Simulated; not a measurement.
# WO: a scan of the volume, part 2 of 2

This session on WO sets out to follow the energy without spin against volume.

DFT r2SCAN+U, scalar-relativistic, plane waves, PAW. Earlier steps stand in the parts before.

## 5. V/V0 = 0.96, start: no spin polarisation

input.yaml

```yaml
crystal:
  lattice:
    - [3.2500275004, 1.0e-10, 0.0]
    - [-1.6250137503, 2.8146063783, 0.0]
    - [0.0, 0.0, 5.5830433001]
  atoms:
    - { symbol: W, position: [0.0, 0.0, 0.0] }
    - { symbol: W, position: [0.0, 0.0, 0.5] }
    - { symbol: O, position: [0.3333333333, 0.6666666667, 0.25] }
    - { symbol: O, position: [0.6666666667, 0.3333333333, 0.75] }
basis:
  ecutwfc: 500
kpoints:
  mp_grid: { grid: [12, 12, 8] }
hamiltonian:
  xc: r2scan
  hubbard: { sites: [{ species: W, l: d, u_eff: 6.2 }] }
scf:
  occupations: { method: gaussian, width: 0.1 }
output:
  forces: true
  stress: true
  eigenvalues: true
```

On the command line:

```bash
> dft run input.yaml --threads 1 --pin off --max-ram 2560MiB --backend cpu --events-out ev --progress --plain --runs-dir out
```

What it wrote (excerpt; [...] marks lines left out):

```text
Warning: RAYON_NUM_THREADS=1 ignored (pool sized by the plan → 1); use --threads N
W: projections on atomic orbitals take those of the free atom [Kr 4d10 4f14] 5s2 5p6 5d4 6s2, of charge +0.00 (hamiltonian.pseudopotentials.projection_atoms); the dataset's partial waves leave at most 6.5e-5 of an orbital's norm unspanned inside its sphere
O: projections on atomic orbitals take those of the free atom [He] 2s2 2p4, of charge +0.00 (hamiltonian.pseudopotentials.projection_atoms); the dataset's partial waves leave at most 1.9e-8 of an orbital's norm unspanned inside its sphere
[...]
Pseudopotentials: kind: paw
Pseudopotential: W, paw, valence charge 14, recommended cutoff 500 eV (meta_gga), W.paw
Pseudopotential: O, paw, valence charge 6, recommended cutoff 500 eV (meta_gga), O.paw
Functional definition: r2SCAN
[...]
Crystal: 4 atoms, lattice volume = 51.071 Å³
[...]
SCF iter  20: F=-21913.881652 eV  HF=-21913.881652 eV  |F-HF|=1.88e-9  |Δ(HF+E_count)|=   1.52e-6  Δρ=2.97e-6  dr2=2.83e-9  dr2_τ=1.44e-9  ethr=2.50e-10  ⟨swp⟩=8.4  Hψ=13100  notcnv=0
[...]
SCF converged after 20 iterations
Free energy (F): -21913.881652 eV
[...]
E sigma→0 (E₀):  -21913.875927 eV
Entropy (-TS):   -0.011449 eV (-2.862 meV/atom)
Fermi energy:    16.059571 eV
[...]
--- Forces (eV/Å), atoms counted from 1 ---
  atom   1  W      0.00000000    -0.00000000     0.00000000
  atom   2  W      0.00000000     0.00000000     0.00000000
  atom   3  O      0.00000000    -0.00000000    -0.00000000
  atom   4  O     -0.00000000     0.00000000     0.00000000
[...]
--- Stress (GPa, compression-positive) ---
      -21.955569      -0.000000      -0.000000
        0.000000     -21.955569      -0.000000
       -0.000000      -0.000000      15.710109
  P = ⅓ Tr σ = -9.4003 GPa (-94.003 kbar)
--- Band table (eV; the first three rows and the last of 95) ---
[...]
Occupation matrices written to <dir>
```

Wall time 19 s (1 thread of Intel Xeon 6975P-C (Granite Rapids), shared host); peak memory 0.66 GiB.

Result: -5478.4690 eV/atom at zero smearing, pressure -9.40 GPa and no gap on the mesh. The log warns that the count of filled bands differs between k-points.

## 6. V/V0 = 1.04, start: no spin polarisation

input.yaml, as its differences from that of step 5:

```diff
@@ -2,5 +2,5 @@
   lattice:
-    - [3.2500275004, 1.0e-10, 0.0]
-    - [-1.6250137503, 2.8146063783, 0.0]
-    - [0.0, 0.0, 5.5830433001]
+    - [3.3379083241, 1.0e-10, 0.0]
+    - [-1.6689541621, 2.8907134041, 0.0]
+    - [0.0, 0.0, 5.7340089284]
   atoms:
```

On the command line:

```bash
> dft run input.yaml --threads 1 --pin off --max-ram 2560MiB --backend cpu --events-out ev --progress --plain --runs-dir out
```

What it wrote (excerpt; [...] marks lines left out):

```text
Warning: RAYON_NUM_THREADS=1 ignored (pool sized by the plan → 1); use --threads N
W: projections on atomic orbitals take those of the free atom [Kr 4d10 4f14] 5s2 5p6 5d4 6s2, of charge +0.00 (hamiltonian.pseudopotentials.projection_atoms); the dataset's partial waves leave at most 6.5e-5 of an orbital's norm unspanned inside its sphere
O: projections on atomic orbitals take those of the free atom [He] 2s2 2p4, of charge +0.00 (hamiltonian.pseudopotentials.projection_atoms); the dataset's partial waves leave at most 1.9e-8 of an orbital's norm unspanned inside its sphere
[...]
Pseudopotentials: kind: paw
Pseudopotential: W, paw, valence charge 14, recommended cutoff 500 eV (meta_gga), W.paw
Pseudopotential: O, paw, valence charge 6, recommended cutoff 500 eV (meta_gga), O.paw
Functional definition: r2SCAN
[...]
Crystal: 4 atoms, lattice volume = 55.327 Å³
[...]
SCF iter  35: F=-21913.635174 eV  HF=-21913.635174 eV  |F-HF|=1.33e-9  |Δ(HF+E_count)|=   3.62e-6  Δρ=4.23e-6  dr2=8.42e-9  dr2_τ=1.76e-9  ethr=2.50e-10  ⟨swp⟩=9.0  Hψ=12841  notcnv=0
[...]
SCF converged after 35 iterations
Free energy (F): -21913.635174 eV
[...]
E sigma→0 (E₀):  -21913.631900 eV
Entropy (-TS):   -0.006549 eV (-1.637 meV/atom)
Fermi energy:    14.208527 eV
[...]
--- Forces (eV/Å), atoms counted from 1 ---
  atom   1  W     -0.00000000    -0.00000000    -0.00000000
  atom   2  W      0.00000000    -0.00000000     0.00000000
  atom   3  O      0.00000000     0.00000000     0.00000000
  atom   4  O     -0.00000000    -0.00000000     0.00000000
[...]
--- Stress (GPa, compression-positive) ---
      -19.714779      -0.000000       0.000000
       -0.000000     -19.714779       0.000000
        0.000000       0.000000      11.560557
  P = ⅓ Tr σ = -9.2897 GPa (-92.897 kbar)
--- Band table (eV; the first three rows and the last of 95) ---
[...]
Occupation matrices written to <dir>
```

It took 29 s on 1 thread of Intel Xeon 6975P-C (Granite Rapids), shared host; peak memory 0.69 GiB.

This run gives -5478.4080 eV/atom at zero smearing, pressure -9.29 GPa and no gap on the mesh. The log warns that the count of filled bands differs between k-points.

## 7. V/V0 = 1.1, start: no spin polarisation

input.yaml, as its differences from that of step 6:

```diff
@@ -2,5 +2,5 @@
   lattice:
-    - [3.3379083241, 1.0e-10, 0.0]
-    - [-1.6689541621, 2.8907134041, 0.0]
-    - [0.0, 0.0, 5.7340089284]
+    - [3.4009025403, 1.0e-10, 0.0]
+    - [-1.7004512702, 2.9452679956, 0.0]
+    - [0.0, 0.0, 5.8422232241]
   atoms:
```

On the command line:

```bash
> dft run input.yaml --threads 1 --pin off --max-ram 2560MiB --backend cpu --events-out ev --progress --plain --runs-dir out
```

What it wrote (excerpt; [...] marks lines left out):

```text
Warning: RAYON_NUM_THREADS=1 ignored (pool sized by the plan → 1); use --threads N
W: projections on atomic orbitals take those of the free atom [Kr 4d10 4f14] 5s2 5p6 5d4 6s2, of charge +0.00 (hamiltonian.pseudopotentials.projection_atoms); the dataset's partial waves leave at most 6.5e-5 of an orbital's norm unspanned inside its sphere
O: projections on atomic orbitals take those of the free atom [He] 2s2 2p4, of charge +0.00 (hamiltonian.pseudopotentials.projection_atoms); the dataset's partial waves leave at most 1.9e-8 of an orbital's norm unspanned inside its sphere
[...]
Pseudopotentials: kind: paw
Pseudopotential: W, paw, valence charge 14, recommended cutoff 500 eV (meta_gga), W.paw
Pseudopotential: O, paw, valence charge 6, recommended cutoff 500 eV (meta_gga), O.paw
Functional definition: r2SCAN
[...]
Crystal: 4 atoms, lattice volume = 58.519 Å³
[...]
SCF iter  38: F=-21913.406546 eV  HF=-21913.406546 eV  |F-HF|=2.49e-9  |Δ(HF+E_count)|=    0.00e0  Δρ=2.94e-6  dr2=3.54e-9  dr2_τ=5.71e-10  ethr=8.83e-12  ⟨swp⟩=2.0  Hψ=9080  notcnv=0
[...]
SCF converged after 38 iterations
Free energy (F): -21913.406546 eV
[...]
E sigma→0 (E₀):  -21913.404054 eV
Entropy (-TS):   -0.004985 eV (-1.246 meV/atom)
Fermi energy:    13.013338 eV
[...]
--- Forces (eV/Å), atoms counted from 1 ---
  atom   1  W      0.00000000     0.00000000     0.00000000
  atom   2  W      0.00000000    -0.00000000     0.00000000
  atom   3  O     -0.00000000    -0.00000000     0.00000000
  atom   4  O      0.00000000     0.00000000     0.00000000
[...]
--- Stress (GPa, compression-positive) ---
      -22.332454       0.000000       0.000000
        0.000000     -22.332454       0.000000
        0.000000       0.000000       3.512463
  P = ⅓ Tr σ = -13.7175 GPa (-137.175 kbar)
--- Band table (eV; the first three rows and the last of 95) ---
[...]
Occupation matrices written to <dir>
```

Wall time 86 s (1 thread of Intel Xeon 6975P-C (Granite Rapids), shared host); peak memory 0.82 GiB.

Read-out: -5478.3510 eV/atom at zero smearing, pressure -13.72 GPa and no gap on the mesh. The log warns that the count of filled bands differs between k-points.

## 8. V/V0 = 1.18, start: no spin polarisation

input.yaml, as its differences from that of step 7:

```diff
@@ -2,5 +2,5 @@
   lattice:
-    - [3.4009025403, 1.0e-10, 0.0]
-    - [-1.7004512702, 2.9452679956, 0.0]
-    - [0.0, 0.0, 5.8422232241]
+    - [3.4814270061, 1.0e-10, 0.0]
+    - [-1.7407135031, 3.0150042287, 0.0]
+    - [0.0, 0.0, 5.9805517704]
   atoms:
```

On the command line:

```bash
> dft run input.yaml --threads 1 --pin off --max-ram 2560MiB --backend cpu --events-out ev --progress --plain --runs-dir out
```

What it wrote (excerpt; [...] marks lines left out):

```text
Warning: RAYON_NUM_THREADS=1 ignored (pool sized by the plan → 1); use --threads N
W: projections on atomic orbitals take those of the free atom [Kr 4d10 4f14] 5s2 5p6 5d4 6s2, of charge +0.00 (hamiltonian.pseudopotentials.projection_atoms); the dataset's partial waves leave at most 6.5e-5 of an orbital's norm unspanned inside its sphere
O: projections on atomic orbitals take those of the free atom [He] 2s2 2p4, of charge +0.00 (hamiltonian.pseudopotentials.projection_atoms); the dataset's partial waves leave at most 1.9e-8 of an orbital's norm unspanned inside its sphere
[...]
Pseudopotentials: kind: paw
Pseudopotential: W, paw, valence charge 14, recommended cutoff 500 eV (meta_gga), W.paw
Pseudopotential: O, paw, valence charge 6, recommended cutoff 500 eV (meta_gga), O.paw
Functional definition: r2SCAN
[...]
Crystal: 4 atoms, lattice volume = 62.775 Å³
[...]
SCF iter  37: F=-21912.978040 eV  HF=-21912.978040 eV  |F-HF|=6.73e-10  |Δ(HF+E_count)|=    0.00e0  Δρ=1.54e-6  dr2=1.04e-9  dr2_τ=2.63e-10  ethr=2.61e-12  ⟨swp⟩=1.4  Hψ=8918  notcnv=0
[...]
SCF converged after 37 iterations
Free energy (F): -21912.978040 eV
[...]
E sigma→0 (E₀):  -21912.975934 eV
Entropy (-TS):   -0.004213 eV (-1.053 meV/atom)
Fermi energy:    11.650066 eV
[...]
--- Forces (eV/Å), atoms counted from 1 ---
  atom   1  W     -0.00000000    -0.00000000     0.00000000
  atom   2  W     -0.00000000    -0.00000000     0.00000000
  atom   3  O      0.00000000     0.00000000     0.00000000
  atom   4  O     -0.00000000     0.00000000     0.00000000
[...]
--- Stress (GPa, compression-positive) ---
      -24.766407       0.000000       0.000000
       -0.000000     -24.766407       0.000000
        0.000000       0.000000      -5.132442
  P = ⅓ Tr σ = -18.2218 GPa (-182.218 kbar)
--- Band table (eV; the first three rows and the last of 95) ---
[... band rows left out ...]
[...]
Occupation matrices written to <dir>
```

Run time: 82 s. Hardware: 1 thread of Intel Xeon 6975P-C (Granite Rapids), shared host; peak memory 0.9 GiB.

This run gives -5478.2440 eV/atom at zero smearing, pressure -18.22 GPa and no gap on the mesh. The log warns that the count of filled bands differs between k-points.

## 9. What the volume changes

The cell is scaled evenly at fixed fractional positions; V0 is the volume of the base cell. Start: no spin polarisation.

```csv
V/V0,energy above the lowest (meV/atom),pressure (GPa)
0.80,25.4,15.4
0.86,0.00,-3.8
0.92,49.2,-13.4
0.96,87.4,-9.4
1.00,119,-8.9
1.04,148,-9.3
1.10,205,-13.7
1.18,312,-18.2
```

## 10. Outcome

This closing draws on all 2 parts.

| quantity | value |
| --- | --- |
| lowest point, start “no spin polarisation” | V/V0 = 0.86 |

What this shows: For the start “no spin polarisation” the lowest point lies at V/V0 = 0.86. The pressure passes through zero near V/V0 = 0.848, about 11.28 Å³/atom. The base cell is magnetic, so this curve without spin is not the ground state's. Spin-orbit coupling is left out for W. Spin polarisation is off in the runs that give these values; a magnetic solution could lie lower.
